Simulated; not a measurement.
# Ca5Sb2S2: from a guess to a relaxed structure

Where does this trial cell of Ca5Sb2S2 go when cell and atoms are let free?

Program: an electronic-structure code. Level of theory: DFT PBE, scalar-relativistic, plane waves, PAW. These are calculated values, not measurements.

1 further run of the same task is left out (it didn't finish).

### Step 1. The structure to begin with

The structure is hexagonal, space group P6/mmm (No. 191). Conventional cell: a = 5.420 Å, b = 5.420 Å, c = 8.740 Å, α = 90.00°, β = 90.00°, γ = 120.00°. Around Ca (site symmetry 3m) lie 1 S at 1.81 Å. Ca (site symmetry 6/mmm) has 6 S at 3.13 Å as nearest neighbours. Around Sb (site symmetry -6m2) lie 2 Ca at 2.56 Å. S (site symmetry -6m2) has 2 Ca at 1.81 Å as nearest neighbours.

Structure file:

```cif
data_structure
_symmetry_space_group_name_H-M 'P6/mmm'
_symmetry_Int_Tables_number 191
_cell_length_a 5.4197
_cell_length_b 5.4197
_cell_length_c 8.7404
_cell_angle_alpha 90.000
_cell_angle_beta 90.000
_cell_angle_gamma 120.000
_cell_volume 222.34
loop_
_atom_site_label
_atom_site_type_symbol
_atom_site_symmetry_multiplicity
_atom_site_Wyckoff_symbol
_atom_site_fract_x
_atom_site_fract_y
_atom_site_fract_z
_atom_site_occupancy
Ca1 Ca 4 h 0.33333 0.66667 0.20724 1
Ca2 Ca 1 a 0.00000 0.00000 0.00000 1
Sb1 Sb 2 d 0.33333 0.66667 0.50000 1
S1 S 2 c 0.33333 0.66667 0.00000 1
```

A structure generator made this guess: random cell by space group and Wyckoff sites (P6/mmm, No. 191). Lengths come from tabulated atomic sizes and are only a guess.

### Step 2. The guess as it stands, on a coarse mesh

File input.yaml:

```yaml
crystal:
  lattice:
    - [5.41969312, 0.0, 0.0]
    - [-2.70984656, 4.69359193, 0.0]
    - [0.0, 0.0, 8.74043387]
  atoms:
    - { symbol: Ca, position: [0.33333333, 0.66666667, 0.20724412] }
    - { symbol: Ca, position: [0.33333333, 0.66666667, 0.79275588] }
    - { symbol: Ca, position: [0.66666667, 0.33333333, 0.79275588] }
    - { symbol: Ca, position: [0.66666667, 0.33333333, 0.20724412] }
    - { symbol: Ca, position: [0.0, 0.0, 0.0] }
    - { symbol: Sb, position: [0.33333333, 0.66666667, 0.5] }
    - { symbol: Sb, position: [0.66666667, 0.33333333, 0.5] }
    - { symbol: S, position: [0.33333333, 0.66666667, 0.0] }
    - { symbol: S, position: [0.66666667, 0.33333333, 0.0] }
basis:
  ecutwfc: 420
kpoints:
  mp_grid: { grid: [6, 6, 2] }
hamiltonian:
  xc: pbe
scf:
  occupations: { method: gaussian, width: 0.1 }
  lower_state_search: "off"
output:
  forces: true
  stress: true
  eigenvalues: true
```

Command:

```sh
$ dft run input.yaml --threads 1 --pin off --max-ram 2560MiB --backend cpu --events-out ev --progress --plain --runs-dir out
```

Output (excerpt; [...] marks lines left out):

```text
[...]
SCF converged after 10 iterations
Free energy (F): -23834.634630 eV
[...]
E sigma→0 (E₀):  -23834.610897 eV
Entropy (-TS):   -0.047465 eV (-5.274 meV/atom)
Fermi energy:    9.181543 eV
[...]
--- Forces (eV/Å), atoms counted from 1 ---
  atom   1  Ca    -0.00000000     0.00000000    16.66220435
  atom   2  Ca     0.00000000     0.00000000   -16.66220435
  atom   3  Ca    -0.00000000    -0.00000000   -16.66220435
  atom   4  Ca    -0.00000000    -0.00000000    16.66220435
  atom   5  Ca     0.00000000     0.00000000     0.00000000
  atom   6  Sb     0.00000000     0.00000000     0.00000000
  atom   7  Sb     0.00000000    -0.00000000     0.00000000
  atom   8  S     -0.00000000    -0.00000000     0.00000000
[...]
--- Stress (GPa, compression-positive) ---
        8.970674       0.000000       0.000000
        0.000000       8.970674       0.000000
        0.000000       0.000000     128.573864
  P = ⅓ Tr σ = 48.8384 GPa (488.384 kbar)
--- Band table (eV; the first three rows and the last of 14) ---
[...]
```

Wall time 10 s (1 thread of Arm Neoverse V2, shared host); peak memory 0.5 GiB.

Read-out: pressure 48.8 GPa, largest force 16.66 eV/Å, gap on this mesh none (metal). A cheap, loose relaxation comes first.

(Part 1 of 3 ends here.)
